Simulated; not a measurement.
# ZrAl3C3: from a guess to a relaxed structure, part 2 of 2

The task: take a trial cell of ZrAl3C3 to zero force and stress.

DFT PBE, scalar-relativistic, plane waves, PAW.

## 4. Spin check on a coarse mesh

Contents of input.yaml:

```yaml
crystal:
  lattice:
    - [6.3873495795, 0.0, 0.0]
    - [-3.1936747898, 5.5316069987, 0.0]
    - [0.0, 0.0, 5.1520357284]
  atoms:
    - { symbol: Zr, position: [0.0, 0.0, 0.0], spin: 1.0 }
    - { symbol: Al, position: [0.0, 0.0, 0.5] }
    - { symbol: Al, position: [0.3333333333, 0.6666666667, 0.5] }
    - { symbol: Al, position: [0.6666666667, 0.3333333333, 0.5] }
    - { symbol: C, position: [0.5, 0.0, 0.5] }
    - { symbol: C, position: [0.0, 0.5, 0.5] }
    - { symbol: C, position: [0.5, 0.5, 0.5] }
basis:
  ecutwfc: 420
kpoints:
  mp_grid: { grid: [3, 3, 4] }
hamiltonian:
  xc: pbe
scf:
  occupations: { method: gaussian, width: 0.1 }
  lower_state_search: "off"
output:
  forces: true
  stress: true
  eigenvalues: true
  populations: true
magnetization:
  spin_polarized: true
```

Started as:

```sh
$ dft run input.yaml --threads 1 --pin off --max-ram 2048MiB --backend cpu --events-out ev --progress --plain --runs-dir out
```

The log of the run, cut to the lines that bear on the results:

```text
[...]
SCF converged after 21 iterations
Magnetization: 0.1987 μB (16.5993 up, 16.4007 down)
Absolute magnetization: 2.8092 μB (∫|ρ↑−ρ↓|, with the PAW one-centre terms)
Spin contamination: 0.7280 ħ² per cell (⟨S²⟩ above its minimum at these occupations)
[...]
Free energy (F): -6534.858802 eV
[...]
E sigma→0 (E₀):  -6534.849298 eV
Entropy (-TS):   -0.019008 eV (-2.715 meV/atom)
Fermi energy:    2.662115 eV
[...]
--- Forces (eV/Å), atoms counted from 1 ---
  atom   1  Zr    -0.00000000     0.00000000     0.00000000
  atom   2  Al    -0.00000000    -0.00000000     0.00000000
  atom   3  Al     0.00000000    -0.00000000     0.00000000
  atom   4  Al    -0.00000000     0.00000000     0.00000000
  atom   5  C      0.00000000    -0.00000000     0.00000000
  atom   6  C      0.00000000     0.00000000     0.00000000
  atom   7  C     -0.00000000    -0.00000000     0.00000000
[...]
--- Stress (GPa, compression-positive) ---
        0.333296       0.000000       0.000000
        0.000000       0.333296       0.000000
        0.000000       0.000000       0.877484
  P = ⅓ Tr σ = 0.5147 GPa (5.147 kbar)
--- Band table (eV; the first three rows and the last of 18) ---
  k-point 0 ↑: bands = ["-47.6292", "-25.8394", "-25.8394", "-25.4352", "-7.7390", "-5.8113", "-5.8113", "-2.6156", "-2.0195", "-0.1647", "-0.1647", "1.1875", "2.2315", "2.2315", "2.5131", "2.5131", "2.5226", "2.8934", "2.8934", "3.4018", "3.4018", "4.3777", "4.7656", "6.1149"]
[...]
--- Löwdin populations: 7 sites ---
  site symbol       q [e]    m [muB]
     0     Zr     11.2292     1.3196
     1     Al      2.8210     0.1963
     2     Al      2.2543     0.0321
     3     Al      2.2543     0.0321
     4      C      4.7439    -0.4601
     5      C      4.7439    -0.4601
     6      C      4.7439    -0.4601
  spilling = 0.006350 (of n_electrons = 33.000000)
```

It took 20 s on 1 thread of Arm Neoverse N1, shared host; peak memory 0.43 GiB.

Site by site:

```csv
atom,moment in the atom's sphere (μB),Löwdin electrons
Zr1,0.67,11.23
Al2,0.07,2.82
Al3,0.00,2.25
Al4,0.00,2.25
C5,-0.22,4.74
C6,-0.22,4.74
C7,-0.22,4.74
```

The Löwdin counts miss 0.21 of the 33 electrons, which the atomic orbitals do not span, so they are no charges.

The same cell is solved with trial moments on Zr. The largest site moment that stays is 0.67 μB and the cell's total 0.20 μB. The workflow keeps spin only above 0.25 μB on a site, so spin is kept from here on.

## 5. Final relaxation

The end of the coarse run is made exact in the group found at a tolerance of 0.06 Å and reduced to its primitive cell.

Contents of input.yaml:

```yaml
crystal:
  lattice:
    - [6.3873495795, 0.0, 0.0]
    - [-3.1936747898, 5.5316069987, 0.0]
    - [0.0, 0.0, 5.1520357284]
  atoms:
    - { symbol: Zr, position: [0.0, 0.0, 0.0], spin: 0.74 }
    - { symbol: Al, position: [0.0, 0.0, 0.5] }
    - { symbol: Al, position: [0.3333333333, 0.6666666667, 0.5] }
    - { symbol: Al, position: [0.6666666667, 0.3333333333, 0.5] }
    - { symbol: C, position: [0.5, 0.0, 0.5], spin: -0.24 }
    - { symbol: C, position: [0.0, 0.5, 0.5], spin: -0.24 }
    - { symbol: C, position: [0.5, 0.5, 0.5], spin: -0.24 }
basis:
  ecutwfc: 420
kpoints:
  mp_grid: { grid: [6, 6, 8] }
hamiltonian:
  xc: pbe
scf:
  occupations: { method: gaussian, width: 0.1 }
output:
  forces: true
  stress: true
  eigenvalues: true
  populations: true
  write_density: true
  write_potential: true
  elf: true
  volumetric_format: npy
magnetization:
  spin_polarized: true
relax:
  adjacent_minimum: "off"
  f_tol: 0.01
  max_steps: 80
  cell: { stress_tol: 0.05 }
```

Started as:

```sh
$ dft run input.yaml --threads 1 --pin off --max-ram 2048MiB --backend cpu --events-out ev --progress --plain --runs-dir out
```

The log of the run:

```text
Warning: RAYON_NUM_THREADS=1 ignored (pool sized by the plan → 1); use --threads N
[... 10 set-up lines as earlier in the session ...]
Crystal: 7 atoms, lattice volume = 182.033 Å³
Basis set: ecut = 420 eV, 3569 PW (Γ), exchange–correlation on 90×90×72 points (8 copies of the dense FFT grid, shifted against one another)
Bands: 25, of which v1, the nominal top of the filled ones, is band 17 counted from 1 (16 counted from 0)
[... 1 set-up line as earlier in the session ...]
Space group: P6/mmm (ITA 191), of the structure as read, at distance tolerance 5.7e-5 Å
Magnetic group: BNS 191.233 (UNI 1463), of the structure as read, at distance tolerance 5.7e-5 Å
k-points: 35 of 288
[... 7 set-up lines as earlier in the session ...]
Starting moments: Σ|m| = 1.46 μB on 4 of 7 sites
[... 2 set-up lines as earlier in the session ...]
SCF iter   1: F=—  HF=-6527.832005 eV  |F-HF|=—  |Δ(HF+E_count)|=         —  Δρ=3.49e-2 (↑3.49e-2 ↓3.29e-2)  dr2=1.20e1  dr2_m=8.96e-3  M=0.268 μB ∫|m|=1.222 μB  β_m=0.30  ethr=3.10e-3  ⟨swp⟩=6.2  Hψ=8725  notcnv=0
Mixer restart at iter 1: flushing history
preconditioner: auto → Kerker (q_TF=auto, 2.053 Å⁻¹)  [metal: Δε(μ)=0.004 eV  Ē_g=5.667 eV  σ=0.100 eV  W_gap=0.02  n_scr=26 (ndim 8)  ℏωp=13.8 eV  f_vac=0.000  D(μ)=7.94/eV (n_scr^D=70)]
spin=Collinear: Kerker preconditioning applied to the charge; magnetization (m = ρ↑ − ρ↓) channel mixes plain (no charge-response kernel on spin).
SCF iter   2: F=—  HF=-6531.035757 eV  |F-HF|=—  |Δ(HF+E_count)|=    3.20e0  Δρ=2.44e-2 (↑2.44e-2 ↓2.30e-2)  dr2=5.26e0  dr2_m=6.78e-3  M=0.155 μB ∫|m|=1.240 μB  β_m=0.60  ethr=3.10e-3  ⟨swp⟩=3.0  Hψ=3904  notcnv=0  defer=121
SCF iter   3: F=—  HF=-6534.935536 eV  |F-HF|=—  |Δ(HF+E_count)|=    3.90e0  Δρ=7.60e-3 (↑7.30e-3 ↓7.60e-3)  dr2=1.44e0  dr2_m=3.46e-3  M=-0.023 μB ∫|m|=1.351 μB  β_m=0.80  ethr=3.10e-3  ⟨swp⟩=2.4  Hψ=3274  notcnv=0  defer=127
SCF iter   4: F=—  HF=-6534.779374 eV  |F-HF|=—  |Δ(HF+E_count)|=   1.56e-1  Δρ=3.06e-3 (↑3.06e-3 ↓2.74e-3)  dr2=1.22e-1  dr2_m=1.29e-3  M=-0.063 μB ∫|m|=1.488 μB  β_m=0.90  ethr=3.10e-3  ⟨swp⟩=2.0  Hψ=2709  notcnv=0  defer=134
SCF iter   5: F=—  HF=-6534.804701 eV  |F-HF|=—  |Δ(HF+E_count)|=         —  Δρ=3.01e-3 (↑3.01e-3 ↓1.10e-3)  dr2=7.16e-2  dr2_m=4.56e-3  M=-0.078 μB ∫|m|=1.778 μB  β_m=0.90  ethr=3.69e-4  ⟨swp⟩=2.4  Hψ=2549  notcnv=0  defer=133
Mixer restart at iter 5: flushing history
SCF iter   6: F=—  HF=-6534.800849 eV  |F-HF|=—  |Δ(HF+E_count)|=   3.85e-3  Δρ=1.63e-3 (↑1.05e-3 ↓1.63e-3)  dr2=1.55e-2  dr2_m=1.98e-3  M=-0.097 μB ∫|m|=1.924 μB  β_m=0.95  ethr=2.17e-4  ⟨swp⟩=2.2  Hψ=2591  notcnv=0  defer=133
SCF iter   7: F=—  HF=-6534.808013 eV  |F-HF|=—  |Δ(HF+E_count)|=   7.16e-3  Δρ=1.11e-3 (↑7.37e-4 ↓1.11e-3)  dr2=6.82e-3  dr2_m=1.13e-3  M=-0.110 μB ∫|m|=2.054 μB  β_m=0.97  ethr=4.70e-5  ⟨swp⟩=2.1  Hψ=2798  notcnv=0  defer=132
SCF iter   8: F=—  HF=-6534.810233 eV  |F-HF|=—  |Δ(HF+E_count)|=   2.22e-3  Δρ=9.94e-4 (↑9.94e-4 ↓3.49e-4)  dr2=4.23e-3  dr2_m=6.54e-4  M=-0.102 μB ∫|m|=2.233 μB  β_m=0.99  ethr=2.07e-5  ⟨swp⟩=2.4  Hψ=2737  notcnv=0  defer=132
SCF iter   9: F=—  HF=-6534.812173 eV  |F-HF|=—  |Δ(HF+E_count)|=   1.94e-3  Δρ=2.97e-4 (↑2.97e-4 ↓9.69e-5)  dr2=8.56e-4  dr2_m=3.44e-5  M=-0.096 μB ∫|m|=2.408 μB  β_m=0.99  ethr=1.28e-5  ⟨swp⟩=2.0  Hψ=2930  notcnv=0  defer=132
SCF iter  10: F=—  HF=-6534.812184 eV  |F-HF|=—  |Δ(HF+E_count)|=   1.05e-5  Δρ=1.32e-4 (↑6.93e-5 ↓1.32e-4)  dr2=1.22e-4  dr2_m=7.94e-6  M=-0.099 μB ∫|m|=2.416 μB  β_m=1.00  ethr=2.59e-6  ⟨swp⟩=2.0  Hψ=2271  notcnv=0  defer=132
SCF iter  11: F=—  HF=-6534.812222 eV  |F-HF|=—  |Δ(HF+E_count)|=   3.82e-5  Δρ=5.84e-5 (↑2.95e-5 ↓5.84e-5)  dr2=2.36e-5  dr2_m=2.03e-6  M=-0.099 μB ∫|m|=2.429 μB  β_m=1.00  ethr=3.70e-7  ⟨swp⟩=2.0  Hψ=2329  notcnv=0  defer=132
SCF iter  12: F=—  HF=-6534.812605 eV  |F-HF|=—  |Δ(HF+E_count)|=   3.83e-4  Δρ=2.39e-5 (↑1.55e-5 ↓2.39e-5)  dr2=9.67e-7  dr2_m=5.73e-7  M=-0.099 μB ∫|m|=2.437 μB  β_m=1.00  ethr=7.14e-8  ⟨swp⟩=2.9  Hψ=2978  notcnv=0  defer=132
SCF iter  13: F=—  HF=-6534.812606 eV  |F-HF|=—  |Δ(HF+E_count)|=   1.12e-6  Δρ=5.90e-6 (↑5.90e-6 ↓3.79e-6)  dr2=5.67e-7  dr2_m=6.26e-9  M=-0.100 μB ∫|m|=2.443 μB  β_m=1.00  ethr=2.93e-9  ⟨swp⟩=2.0  Hψ=2949  notcnv=0  defer=132
SCF iter  14: F=—  HF=-6534.812606 eV  |F-HF|=—  |Δ(HF+E_count)|=   1.76e-7  Δρ=2.78e-6 (↑1.37e-6 ↓2.78e-6)  dr2=2.33e-8  dr2_m=6.00e-9  M=-0.100 μB ∫|m|=2.443 μB  β_m=1.00  ethr=1.72e-9  ⟨swp⟩=2.0  Hψ=2152  notcnv=0  defer=132
SCF iter  15: F=-6534.812606 eV  HF=-6534.812606 eV  |F-HF|=3.39e-9  |Δ(HF+E_count)|=   3.63e-8  Δρ=6.52e-7 (↑6.52e-7 ↓6.09e-7)  dr2=2.75e-9  dr2_m=2.97e-10  M=-0.100 μB ∫|m|=2.444 μB  ethr=7.06e-11  ⟨swp⟩=11.5  Hψ=11959  notcnv=0
SCF 1 converged in 15 iterations: F = -6534.812606 eV  dr2 = 2.75e-9
relax step   1: F+E_penalty+E_count = -6534.81260628 eV  Δ(F+E_penalty+E_count) = +0.000e0 eV  max|allowed force component| = 7.401e-17 eV/Å  Δτ_max = 0.0000 Å  P = +0.501 GPa  Ω = 182.033 Å³  (15 SCF iters, dr2 threshold 1.00e-7 eV, accepted)
[... 19 lines left out ...]
relax step   2: F+E_penalty+E_count = -6534.81549657 eV  Δ(F+E_penalty+E_count) = -2.890e-3 eV  max|allowed force component| = 5.022e-17 eV/Å  Δτ_max = 0.0000 Å  P = +0.166 GPa  Ω = 184.054 Å³  energy of the carried Pulay correction = -1.217e-3 eV  (9 SCF iters, dr2 threshold 7.00e-7 eV, accepted)
[... 15 lines left out ...]
relax step   3: F+E_penalty+E_count = -6534.81554217 eV  Δ(F+E_penalty+E_count) = -4.560e-5 eV  max|allowed force component| = 4.494e-17 eV/Å  Δτ_max = 0.0000 Å  P = -0.009 GPa  Ω = 184.561 Å³  energy of the carried Pulay correction = -1.554e-3 eV  (8 SCF iters, dr2 threshold 1.67e-7 eV, accepted)
[... 16 lines left out ...]
relax step   4: F+E_penalty+E_count = -6534.81724873 eV  Δ(F+E_penalty+E_count) = -1.707e-3 eV  max|allowed force component| = 5.089e-17 eV/Å  Δτ_max = 0.0000 Å  P = +0.005 GPa  Ω = 184.561 Å³  stress off target by 2.37e-2 GPa  SCF on the basis re-selected at this cell (its energy is not comparable with the rows above)  (11 SCF iters)
basis re-selected at this cell: Δ(F+E_penalty+E_count) = -1.707e-3 eV, ΔP = +0.014 GPa vs the last step (what re-selecting the basis moved, of the pressure what is left beyond the Pulay correction that the steps carried, after the strain that the cell walked since its last selection, with what the two solves' SCF thresholds leave and, on support functions, any second-order correction that the steps lacked; it is no measure of the basis error at this ecutwfc). This SCF's stress stands 2.37e-2 GPa from its target on what of the cell is left free (relax.cell.stress_tol is 5.00e-2 GPa) and its largest allowed force component is 5.09e-17 eV/Å (relax.f_tol is 1.00e-2 eV/Å): within both
SCF converged after 11 iterations
Magnetization: -0.0826 μB (16.4587 up, 16.5413 down)
Absolute magnetization: 2.6281 μB (∫|ρ↑−ρ↓|, with the PAW one-centre terms)
Spin contamination: 0.6871 ħ² per cell (⟨S²⟩ above its minimum at these occupations)
Per-site moments (μB) at R_I (Å): [(0.5920594130585667, 1.071950837521966), (0.04469813931239891, 1.071950837521966), (-0.0019448625002522215, 0.7625132060719805), (-0.0019448625002522557, 0.7625132060719806), (-0.22858571885627182, 0.7625132060719805), (-0.22858571885627166, 0.7625132060719806), (-0.22858571885627196, 0.7625132060719807)]
Free energy (F): -6534.817249 eV
Harris-Foulkes:  -6534.817249 eV  (|F-HF|=4.37e-11)
Internal energy: -6534.791794 eV  (E = F + TS)
E sigma→0 (E₀):  -6534.804522 eV
Entropy (-TS):   -0.025454 eV (-3.636 meV/atom)
Fermi energy:    2.557701 eV
--- Per-component energies (eV) ---
  E_band       = -278.112092
  E_kinetic    = 642.629594
  E_local      = -1725.077147  (includes V_loc(G=0)·N_el)
  E_nonlocal   = 200.397479
  E_hartree    = 576.122245
  E_xc         = -411.996251
  E_vxc        = -438.331304  (∫ρ·V_xc dr)
  E_paw        = -4653.183368  (= ΣΔE_a)
  E_vpaw       = -109.975360  (= ΣTr[D̂ρ^β])
  E_aug_tail   = 0.000037  (compensation charges beyond the density's cutoff)
  E_ewald      = -1163.684385
  E_smearing   = -0.025454  (= −TS)
  E_closure    = 0.000000  (closes the sum)
  Σ components = -6534.817249   (vs F -6534.817249, Δ=0.00e0)
--- Forces (eV/Å), atoms counted from 1 ---
  atom   1  Zr     0.00000000    -0.00000000     0.00000000
  atom   2  Al    -0.00000000    -0.00000000     0.00000000
  atom   3  Al     0.00000000     0.00000000    -0.00000000
  atom   4  Al    -0.00000000    -0.00000000     0.00000000
  atom   5  C     -0.00000000     0.00000000     0.00000000
  atom   6  C     -0.00000000     0.00000000     0.00000000
  atom   7  C     -0.00000000    -0.00000000     0.00000000
  max |Σ_I F_I| component: 1.39e-17 eV/Å
--- Stress (GPa, compression-positive) ---
       -0.004580       0.000000       0.000000
        0.000000      -0.004580      -0.000000
        0.000000      -0.000000       0.023687
  P = ⅓ Tr σ = 0.0048 GPa (0.048 kbar)
--- Band table (eV; the first three rows and the last of 70) ---
  k-point 0 ↑: bands = ["-47.7402", "-25.9522", "-25.9522", "-25.5008", "-7.7836", "-5.8728", "-5.8728", "-2.6817", "-1.9992", "-0.2091", "-0.2091", "1.1165", "2.1681", "2.1681", "2.4450", "2.4799", "2.4799", "2.8005", "2.8005", "3.3297", "3.3297", "4.3042", "4.6757", "6.0062", "6.5819"]
  k-point 1 ↑: bands = ["-47.7401", "-25.9522", "-25.9522", "-25.5019", "-7.7758", "-5.8701", "-5.8701", "-2.6752", "-1.8826", "-0.2306", "-0.2306", "0.8838", "2.0405", "2.0405", "2.6262", "2.6888", "2.6888", "2.6904", "2.6904", "3.4257", "3.4257", "4.0446", "4.3065", "6.4465", "6.5017"]
  k-point 2 ↑: bands = ["-47.7400", "-25.9522", "-25.9522", "-25.5045", "-7.7569", "-5.8636", "-5.8636", "-2.6595", "-1.5428", "-0.2811", "-0.2811", "0.4710", "1.9025", "1.9025", "2.4209", "2.5010", "2.5010", "3.0390", "3.0390", "3.5817", "3.5817", "3.5920", "4.3121", "6.0305", "6.2609"]
  k-point 34 ↓: bands = ["-47.2634", "-25.4127", "-25.4127", "-24.8848", "-7.4353", "-7.4353", "-6.4526", "-1.3336", "-1.0147", "-1.0147", "0.7394", "0.8706", "0.8706", "0.8953", "1.6314", "1.6314", "2.2336", "2.9411", "3.3846", "3.3846", "3.6104", "3.6104", "3.9803", "6.8199", "6.8199"]
--- Relaxed structure (3 steps of the walk, 3 accepted, 1 SCFs on fresh bases) ---
  F+E_penalty+E_count = -6534.81724873 eV   max|allowed force component| = 5.089e-17 eV/Å   (the final SCF, on the basis selected at the relaxed cell)
  cell:  # Å, volume = 184.5609 Å³
    - [6.403450251437129, 2.8940295961225274e-11, 0.0]
    - [-3.2017251257436277, 5.545550589599935, 0.0]
    - [0.0, 0.0, 5.1973373940458965]
  atoms:
    - { symbol: Zr, position: [-7.760983564423081e-35, -5.471215402462626e-35, 0.0] }
    - { symbol: Al, position: [7.460748276179559e-36, 1.4921496552242315e-35, 0.5000000000000001] }
    - { symbol: Al, position: [0.33333333333333326, 0.6666666666666667, 0.5000000000000001] }
    - { symbol: Al, position: [0.6666666666666667, 0.33333333333333337, 0.5000000000000001] }
    - { symbol: C, position: [0.5, 0.0, 0.5000000000000001] }
    - { symbol: C, position: [0.0, 0.5, 0.5000000000000001] }
    - { symbol: C, position: [0.49999999999999994, 0.49999999999999994, 0.5000000000000001] }
--- Löwdin populations: 7 sites ---
  site symbol       q [e]    m [muB]
     0     Zr     11.2148     1.1647
     1     Al      2.8417     0.1231
     2     Al      2.2574     0.0315
     3     Al      2.2574     0.0315
     4      C      4.7402    -0.4765
     5      C      4.7402    -0.4765
     6      C      4.7402    -0.4765
  spilling = 0.006307 (of n_electrons = 33.000000)
```

It took 3.4 min on 1 thread of Arm Neoverse N1, shared host; peak memory 0.61 GiB.

Step by step:

| step | E - E(step 1) (eV/cell) | largest force component (eV/Å) | pressure (GPa) | volume (Å³) |
| --- | --- | --- | --- | --- |
| 1 | 0.0000 | 0.0000 | 0.50 | 182.03 |
| 2 | -0.0029 | 0.0000 | 0.17 | 184.05 |
| 3 | -0.0029 | 0.0000 | -0.01 | 184.56 |
| 4 | -0.0046 | 0.0000 | 0.00 | 184.56 |

Step 1 is the start. Step 4 repeats the geometry before it on a plane-wave basis chosen anew for that cell, so its energy need not be comparable with the rows above.

|  | before | after | change |
| --- | --- | --- | --- |
| a (Å) | 6.387 | 6.403 | +0.3 % |
| b (Å) | 6.387 | 6.403 | +0.3 % |
| c (Å) | 5.152 | 5.197 | +0.9 % |
| volume (Å³/atom) | 26.00 | 26.37 | +1.4 % |
| shortest distance (Å) | 1.844 | 1.849 | +0.3 % |
| space group (0.01 Å) | P6/mmm | P6/mmm | same |

The run keeps the 24 symmetry operations of the start, so it could not have lowered the symmetry.

By site:

```csv
atom,moment in the atom's sphere (μB),Löwdin electrons
Zr1,0.59,11.21
Al2,0.04,2.84
Al3,0.00,2.26
Al4,0.00,2.26
C5,-0.23,4.74
C6,-0.23,4.74
C7,-0.23,4.74
```

The Löwdin counts miss 0.21 of the 33 electrons, which the atomic orbitals do not span, so they are no charges.

Density in a lattice plane of the grid's cell (edges 6.40 and 5.20 Å, at 0.000 of the third edge), which holds Zr and Al and C.

Values in e/Å³, 10 rows by 12 columns:
```
3.55 1.92 0.23 0.04 0.02 0.02 0.02 0.02 0.02 0.04 0.23 1.92
0.74 0.40 0.12 0.05 0.03 0.04 0.05 0.04 0.03 0.05 0.12 0.40
0.36 0.27 0.12 0.06 0.07 0.16 0.25 0.16 0.07 0.06 0.12 0.27
0.16 0.19 0.14 0.08 0.15 0.60 1.14 0.60 0.15 0.08 0.14 0.19
0.07 0.11 0.14 0.09 0.20 0.94 1.55 0.94 0.20 0.09 0.14 0.11
0.16 0.19 0.14 0.08 0.15 0.60 1.14 0.60 0.15 0.08 0.14 0.19
0.36 0.27 0.12 0.06 0.07 0.16 0.25 0.16 0.07 0.06 0.12 0.27
0.74 0.40 0.12 0.05 0.03 0.04 0.05 0.04 0.03 0.05 0.12 0.40
3.55 1.92 0.23 0.04 0.02 0.02 0.02 0.02 0.02 0.04 0.23 1.92
2.71 3.46 0.40 0.04 0.01 0.01 0.01 0.01 0.01 0.04 0.40 3.46
```
Columns run along the first of these edges and rows up along the second, over one cell in 12 and 10 even steps from the bottom left corner. Atoms in the plane (fractional): Zr at (1.00, 0.00), Al at (0.00, 0.50), C at (0.50, 0.50).

ELF in the same plane.

Values, 10 rows by 12 columns:
```
0.72 0.72 0.19 0.07 0.11 0.10 0.10 0.10 0.11 0.07 0.19 0.72
0.50 0.35 0.23 0.21 0.20 0.32 0.40 0.32 0.20 0.21 0.23 0.35
0.80 0.76 0.58 0.26 0.29 0.60 0.71 0.60 0.29 0.26 0.58 0.76
0.24 0.56 0.63 0.25 0.40 0.68 0.65 0.68 0.40 0.25 0.63 0.56
0.71 0.15 0.57 0.25 0.44 0.46 0.03 0.46 0.44 0.25 0.57 0.15
0.24 0.56 0.63 0.25 0.40 0.68 0.65 0.68 0.40 0.25 0.63 0.56
0.80 0.76 0.58 0.26 0.29 0.60 0.71 0.60 0.29 0.26 0.58 0.76
0.50 0.35 0.23 0.21 0.20 0.32 0.40 0.32 0.20 0.21 0.23 0.35
0.72 0.72 0.19 0.07 0.11 0.10 0.10 0.10 0.11 0.07 0.19 0.72
0.00 0.78 0.37 0.04 0.06 0.04 0.03 0.04 0.06 0.04 0.37 0.78
```
Columns run along the first of these edges and rows up along the second, over one cell in 12 and 10 even steps from the bottom left corner. Atoms in the plane (fractional): Zr at (1.00, 0.00), Al at (0.00, 0.50), C at (0.50, 0.50).

Both are smooth fields of the valence electrons: close to the nuclei they are not physical.

Spin density (up less down) in a lattice plane of the grid's cell (edges 6.40 and 5.20 Å, at 0.000 of the third edge), which holds Zr and Al and C.

Ten even steps from ' ' (-0.30 e/Å³) to '@' (0.13 e/Å³):
```
@@@@@@@@%%########**************########%%@@@@@@
@@@@@@%%########******************########%%@@@@
%%%%%%%%########******************########%%%%%%
##############**********************############
##############********++++++********############
############********++--::--++********##########
******####********++==..  ..==++********####****
******************++==--::--==++****************
******####********++==..  ..==++********####****
############********++--::--++********##########
##############********++++++********############
##############**********************############
%%%%%%%%########******************########%%%%%%
@@@@@@%%########******************########%%@@@@
@@@@@@@@%%########**************########%%@@@@@@
@@%%%%%%##########**************##########%%%%%%
```
Columns run along the first of these edges and rows up along the second, over one cell in 24 and 16 even steps from the bottom left corner. Atoms in the plane (fractional): Zr at (1.00, 0.00), Al at (0.00, 0.50), C at (0.50, 0.50).

The highest ELF values outside the cores: 0.95 on the C–Al line, 0.7 Å from C; 0.83 on the Al–Zr line, 1.0 Å from Al.

## 6. Outcome

What follows sums up all 2 parts. Changes of volume or cell count from the first structure of part 1.

| quantity | value |
| --- | --- |
| symmetry at the end (tolerance 0.05 Å) | space group P6/mmm (No. 191) |
| conventional cell | a = 6.403 Å, b = 6.403 Å, c = 5.197 Å, α = 90.00°, β = 90.00°, γ = 120.00° |
| volume | 26.37 Å³/atom |
| energy over the elements | +2.05 eV/atom |
| gap on the mesh | none (metal) |
| total moment | -0.08 μB/cell |

In words: The space group P6/mmm (No. 191) is kept, and the volume per atom grows by 80.2 % from the first guess. The formation energy is positive, so the separate elements lie lower. No finished test with a distortion of lower symmetry is shown, so the end may be a saddle point. Other magnetic orders were not searched.
